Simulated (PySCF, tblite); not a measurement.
# C5H21NO5Si2, a solvent cluster: interaction energy and NMR shifts

Aim: the interaction energy and NMR shifts of `CC(=O)[SiH2]O[SiH2]N` with 3 × `CO`.

Programs: tblite 0.8.0 and PySCF 2.14.0. All values are calculated, for the isolated system unless a continuum is named. Atoms count from 0, parts from 1.

### 1 The system as given

34 atoms, charge 0, multiplicity 1; geometry: rigid parts in contact. Parts: 1 = atoms 0–15, `CC(=O)[SiH2]O[SiH2]N`, charge 0; 2 = atoms 16–21, `CO`, charge 0; 3 = atoms 22–27, `CO`, charge 0; 4 = atoms 28–33, `CO`, charge 0.

### 2 Search for minima with GFN2-xTB

What the job is given:

```
{"job": {"kind": "dock", "xc": "GFN2-xTB", "basis": "xTB"}, "charge": 0, "multiplicity": 1, "parts": [{"atoms": "0-15", "charge": 0, "multiplicity": 1}, {"atoms": "16-21", "charge": 0, "multiplicity": 1}, {"atoms": "22-27", "charge": 0, "multiplicity": 1}, {"atoms": "28-33", "charge": 0, "multiplicity": 1}]}
C      0.615803     0.510045     2.746372
C      0.513267     0.166640     1.290153
O      1.505574    -0.125613     0.647243
Si    -1.231680     0.236000     0.484420
O     -1.077510     0.324569    -1.108425
Si    -0.372945    -0.132548    -2.525979
N      1.019634    -1.035572    -2.132230
H      1.634366     0.395486     3.120616
H     -0.059677    -0.130420     3.307269
H      0.270303     1.531054     2.898498
H     -1.846137     1.486786     0.925195
H     -1.981166    -0.951522     0.862004
H     -1.334066    -1.001527    -3.203521
H     -0.211617     1.167265    -3.195893
H      1.680584    -1.306094    -2.839787
H      1.486238    -0.812407    -1.260897
C     -3.671763     2.490073    -1.806348
O     -3.719963     1.327050    -2.594244
H     -4.675005     2.651163    -1.415125
H     -2.976854     2.379902    -0.971792
H     -3.378394     3.361689    -2.402618
H     -2.824822     0.987853    -2.684998
C     -0.626469    -2.669841     4.154178
O     -0.926603    -1.486445     4.861069
H     -0.826397    -2.466081     3.101412
H      0.426140    -2.947358     4.274343
H     -1.260436    -3.498909     4.482959
H     -0.728950    -1.612842     5.795819
C      2.665282     2.830693     0.417154
O      3.828766     3.364504     1.007305
H      2.711743     3.070676    -0.642381
H      2.619030     1.745752     0.526561
H      1.757328     3.275673     0.841705
H      3.820478     3.154978     1.946767
```

Method: GFN2-xTB search for minima from random contacts, gas phase.

Run with:

```
> OMP_NUM_THREADS=1 python cluster_run.py task.json out
```

The driver reads the jobs from task.json and runs them one after another.

The log of the run:

```text
step      E/eV     max force
  0   -1311.06525    0.147
  1   -1311.06666    0.095
  2   -1311.06848    0.151
  3   -1311.06932    0.132
  4   -1311.07081    0.190
  5   -1311.07419    0.216
  6   -1311.07666    0.174
  7   -1311.08057    0.177
  8   -1311.08388    0.149
  9   -1311.08641    0.121
 10   -1311.08793    0.082
 11   -1311.08930    0.073
 12   -1311.09084    0.093
 13   -1311.09253    0.116
 14   -1311.09426    0.108
 15   -1311.09602    0.120
 16   -1311.09788    0.098
 17   -1311.09979    0.109
 18   -1311.10147    0.109
 19   -1311.10268    0.069
 20   -1311.10361    0.065
 21   -1311.10460    0.077
 22   -1311.10580    0.089
 23   -1311.10716    0.091
 24   -1311.10855    0.099
 25   -1311.10984    0.082
 26   -1311.11102    0.101
 27   -1311.11211    0.074
 28   -1311.11308    0.067
 29   -1311.11390    0.068
 30   -1311.11465    0.080
 31   -1311.11542    0.076
 32   -1311.11626    0.070
 33   -1311.11711    0.090
 34   -1311.11790    0.081
 35   -1311.11853    0.058
 36   -1311.11904    0.041
 37   -1311.11957    0.046
 38   -1311.12030    0.084
 39   -1311.12131    0.100
 40   -1311.12262    0.089
 41   -1311.12410    0.081
 42   -1311.12563    0.069
 43   -1311.12715    0.084
 44   -1311.12868    0.079
 45   -1311.12996    0.169
 46   -1311.13178    0.150
 47   -1311.13385    0.115
 48   -1311.13823    0.158
 49   -1311.14023    0.168
 50   -1311.14251    0.189
 51   -1311.14733    0.186
 52   -1311.14959    0.180
 53   -1311.15198    0.216
 54   -1311.15337    0.145
 55   -1311.15503    0.076
 56   -1311.15656    0.067
 57   -1311.16197    0.180
 58   -1311.16573    0.221
 59   -1311.16819    0.131
 60   -1311.16970    0.086
 61   -1311.17170    0.119
 62   -1311.17296    0.158
 63   -1311.17465    0.109
 64   -1311.17605    0.064
 65   -1311.17713    0.071
 66   -1311.17829    0.091
 67   -1311.17977    0.098
 68   -1311.18150    0.082
 69   -1311.18290    0.085
 70   -1311.18416    0.077
 71   -1311.18511    0.084
 72   -1311.18610    0.088
 73   -1311.18702    0.062
 74   -1311.18775    0.068
 75   -1311.18842    0.052
 76   -1311.18918    0.045
 77   -1311.18994    0.052
 78   -1311.19069    0.051
 79   -1311.19138    0.057
 80   -1311.19197    0.042
 81   -1311.19256    0.064
 82   -1311.19309    0.049
 83   -1311.19344    0.030
 84   -1311.19367    0.026
 85   -1311.19392    0.029
 86   -1311.19416    0.030
 87   -1311.19439    0.027
 88   -1311.19459    0.028
 89   -1311.19479    0.033
 90   -1311.19504    0.036
 91   -1311.19533    0.036
 92   -1311.19563    0.037
 93   -1311.19594    0.038
 94   -1311.19630    0.037
 95   -1311.19671    0.051
 96   -1311.19709    0.041
 97   -1311.19734    0.023
 98   -1311.19750    0.025
 99   -1311.19767    0.031
100   -1311.19791    0.043
101   -1311.19823    0.036
102   -1311.19854    0.030
103   -1311.19879    0.037
104   -1311.19899    0.031
105   -1311.19920    0.029
106   -1311.19944    0.031
107   -1311.19972    0.039
108   -1311.20011    0.041
109   -1311.20070    0.057
110   -1311.20163    0.072
111   -1311.20295    0.082
112   -1311.20447    0.084
113   -1311.20593    0.086
114   -1311.20728    0.090
115   -1311.20882    0.088
116   -1311.20916    0.225
117   -1311.21209    0.087
118   -1311.21386    0.105
119   -1311.21675    0.287
120   -1311.21885    0.087
121   -1311.22033    0.097
122   -1311.22269    0.233
123   -1311.22505    0.105
124   -1311.22823    0.124
125   -1311.23110    0.142
126   -1311.23020    0.398
127   -1311.23746    0.115
128   -1311.24153    0.092
129   -1311.24894    0.261
130   -1311.25269    0.146
131   -1311.25563    0.099
132   -1311.25935    0.291
133   -1311.26150    0.231
134   -1311.26526    0.119
135   -1311.26801    0.221
136   -1311.27020    0.150
137   -1311.27256    0.247
138   -1311.27590    0.116
139   -1311.28009    0.111
140   -1311.28183    0.126
141   -1311.28387    0.123
142   -1311.28664    0.133
143   -1311.28793    0.093
144   -1311.28958    0.106
145   -1311.29204    0.103
146   -1311.29528    0.094
147   -1311.29795    0.120
148   -1311.30034    0.117
149   -1311.30304    0.104
150   -1311.30620    0.111
151   -1311.30856    0.086
152   -1311.31079    0.111
153   -1311.31291    0.099
154   -1311.31599    0.109
155   -1311.31853    0.149
156   -1311.32077    0.090
157   -1311.32271    0.088
158   -1311.32504    0.118
159   -1311.32785    0.131
160   -1311.33107    0.200
161   -1311.33329    0.094
162   -1311.33647    0.086
163   -1311.33923    0.088
164   -1311.34311    0.095
165   -1311.34551    0.107
166   -1311.34820    0.116
167   -1311.35030    0.112
168   -1311.35319    0.103
169   -1311.35672    0.143
170   -1311.36069    0.211
171   -1311.36305    0.235
172   -1311.36705    0.102
173   -1311.36889    0.076
174   -1311.37048    0.075
175   -1311.37149    0.095
176   -1311.37260    0.084
177   -1311.37362    0.080
178   -1311.37481    0.071
179   -1311.37619    0.067
180   -1311.37768    0.070
181   -1311.37902    0.083
182   -1311.38013    0.073
183   -1311.38103    0.057
184   -1311.38186    0.054
185   -1311.38269    0.073
186   -1311.38362    0.057
187   -1311.38472    0.080
188   -1311.38602    0.055
189   -1311.38702    0.060
190   -1311.38774    0.054
191   -1311.38845    0.062
192   -1311.38919    0.063
193   -1311.38989    0.056
194   -1311.39044    0.044
195   -1311.39085    0.036
196   -1311.39121    0.042
197   -1311.39155    0.048
198   -1311.39185    0.036
199   -1311.39208    0.029
200   -1311.39228    0.030
201   -1311.39228    0.030
202   -1311.39736    0.162
203   -1311.39903    0.111
204   -1311.40236    0.146
205   -1311.40370    0.250
206   -1311.40548    0.168
207   -1311.40729    0.168
208   -1311.40617    0.295
209   -1311.40956    0.183
210   -1311.40835    0.342
211   -1311.41108    0.156
212   -1311.40396    0.293
213   -1311.41331    0.126
214   -1311.41269    0.263
215   -1311.41401    0.128
216   -1311.41145    0.346
217   -1311.41574    0.152
218   -1311.41184    0.275
219   -1311.41789    0.046
220   -1311.41644    0.250
221   -1311.41989    0.101
222   -1311.42007    0.129
223   -1311.42369    0.155
224   -1311.42627    0.124
225   -1311.42883    0.126
226   -1311.43122    0.159
227   -1311.43407    0.185
228   -1311.43686    0.216
229   -1311.44002    0.263
230   -1311.44351    0.318
231   -1311.44733    0.351
232   -1311.45227    0.447
233   -1311.45808    0.498
234   -1311.46667    0.459
235   -1311.47622    0.389
236   -1311.48230    0.273
237   -1311.49051    0.379
238   -1311.49068    0.529
239   -1311.49569    0.472
240   -1311.46617    0.797
241   -1311.50470    0.268
242   -1311.49945    0.487
243   -1311.49708    0.598
244   -1311.51269    0.652
245   -1311.51560    0.269
246   -1311.51992    0.465
247   -1311.51912    0.312
248   -1311.52060    0.544
249   -1311.52337    0.390
250   -1311.51322    0.621
251   -1311.52373    0.366
252   -1311.52822    0.342
253   -1311.52654    0.496
254   -1311.53203    0.280
255   -1311.53577    0.288
256   -1311.53730    0.343
257   -1311.53285    0.251
258   -1311.54104    0.192
259   -1311.53667    0.307
260   -1311.54668    0.221
261   -1311.54619    0.259
262   -1311.55347    0.115
263   -1311.55483    0.408
264   -1311.56395    0.225
265   -1311.57286    0.121
266   -1311.57774    0.195
267   -1311.58652    0.334
268   -1311.59364    0.347
269   -1311.60334    0.329
270   -1311.61000    0.434
271   -1311.61801    0.316
272   -1311.59766    0.574
273   -1311.62585    0.355
274   -1311.59218    0.672
275   -1311.63280    0.458
276   -1311.61738    0.865
277   -1311.63311    0.472
278   -1311.61392    1.381
279   -1311.63093    0.644
280   -1311.64039    0.799
281   -1311.64970    0.505
282   -1311.64970    0.505
283   -1311.67319    0.345
284   -1311.68830    0.237
285   -1311.69772    0.282
286   -1311.70161    0.333
287   -1311.70291    0.401
288   -1311.70025    0.380
289   -1311.70753    0.181
290   -1311.70743    0.216
291   -1311.70529    0.461
292   -1311.71466    0.194
293   -1311.71467    0.211
294   -1311.71565    0.281
295   -1311.71792    0.267
296   -1311.71479    0.362
297   -1311.69657    0.478
298   -1311.71674    0.266
299   -1311.72083    0.220
300   -1311.72518    0.152
301   -1311.72544    0.111
302   -1311.72776    0.100
303   -1311.72778    0.204
304   -1311.73057    0.125
305   -1311.73187    0.079
306   -1311.73306    0.135
307   -1311.73364    0.141
308   -1311.73444    0.138
309   -1311.73514    0.085
310   -1311.73586    0.140
311   -1311.73598    0.077
312   -1311.73618    0.092
313   -1311.73594    0.087
314   -1311.73658    0.069
315   -1311.73668    0.069
316   -1311.73698    0.046
317   -1311.73696    0.059
318   -1311.73738    0.036
319   -1311.73725    0.086
320   -1311.73787    0.040
321   -1311.73803    0.078
322   -1311.73859    0.051
323   -1311.73899    0.109
324   -1311.73939    0.075
325   -1311.73950    0.078
326   -1311.74022    0.062
327   -1311.73956    0.137
328   -1311.74068    0.069
329   -1311.74060    0.066
330   -1311.74111    0.045
331   -1311.74115    0.067
332   -1311.74155    0.040
333   -1311.74166    0.073
334   -1311.74205    0.033
335   -1311.74199    0.088
336   -1311.74231    0.041
337   -1311.74215    0.085
338   -1311.74254    0.047
339   -1311.74247    0.051
340   -1311.74281    0.032
341   -1311.74289    0.032
342   -1311.74304    0.029
343   -1311.74328    0.032
344   -1311.74324    0.067
345   -1311.74347    0.036
346   -1311.74351    0.033
347   -1311.74361    0.034
348   -1311.74327    0.099
349   -1311.74381    0.051
350   -1311.74376    0.056
351   -1311.74400    0.027
352   -1311.74394    0.065
353   -1311.74419    0.055
354   -1311.74402    0.073
355   -1311.74458    0.069
356   -1311.74424    0.220
357   -1311.74494    0.067
358   -1311.74484    0.153
359   -1311.74614    0.066
360   -1311.74683    0.112
361   -1311.74824    0.153
362   -1311.74975    0.096

distinct minima (kcal/mol above the lowest): 0.00 6.85 9.40
binding energy -23.407 kcal/mol
```

It took 42 s on 1 thread of Intel Xeon 6975P-C, shared host.

Step by step:

```
step  energy from step 0 (eV)  largest force (eV/Å)
   0                   0.0000                0.1467
  15                  -0.0308                0.1206
  30                  -0.0494                0.0805
  45                  -0.0647                0.1687
  60                  -0.1044                0.0855
  75                  -0.1232                0.0522
  90                  -0.1298                0.0355
 105                  -0.1339                0.0296
 120                  -0.1536                0.0874
 135                  -0.2028                0.2213
 150                  -0.2409                0.1115
 165                  -0.2803                0.1067
 180                  -0.3124                0.0696
 195                  -0.3256                0.0363
 210                  -0.3431                0.3425
 225                  -0.3636                0.1253
 240                  -0.4009                0.7972
 255                  -0.4705                0.2875
 270                  -0.5447                0.4342
 285                  -0.6325                0.2823
 300                  -0.6599                0.1522
 315                  -0.6714                0.0697
 330                  -0.6759                0.0447
 345                  -0.6782                0.0359
 360                  -0.6816                0.1117
 362                  -0.6845                0.0967
```

Distances of close pairs at the start and the end, largest changes first:

```
   bond  before (Å)  after (Å)  change (Å)
Si3–H10       1.462      1.476      +0.014
 Si3–O4       1.603      1.616      +0.014
O23–H27       0.964      0.975      +0.011
Si5–H13       1.471      1.461      -0.011
O29–H33       0.963      0.971      +0.008
 C1–Si3       1.923      1.915      -0.008
 Si5–N6       1.706      1.714      +0.008
C28–O29       1.410      1.403      -0.007
```

The optimiser stopped before its force threshold, so this is no minimum, and what follows inherits that.

Contacts between the parts in the structure taken on (a selection, picked against the atoms' radii; other short pairs can be missing):

```csv
atoms,distance (Å),kind (by distance and angle),angle (°)
H27···O17,1.87,hydrogen bond,155
H33···O2,1.88,hydrogen bond,172
H21···O4,1.97,hydrogen bond,159
Si3···O23,2.80,tetrel bond,170
```

Minima and a leading contact of each: 0.00 kcal/mol, H27···O17 1.87 Å (hydrogen bond); 6.85 kcal/mol, H33···N6 1.94 Å (hydrogen bond); 9.40 kcal/mol, H33···O2 1.93 Å (hydrogen bond).

(Part 1 of 4 ends here.)
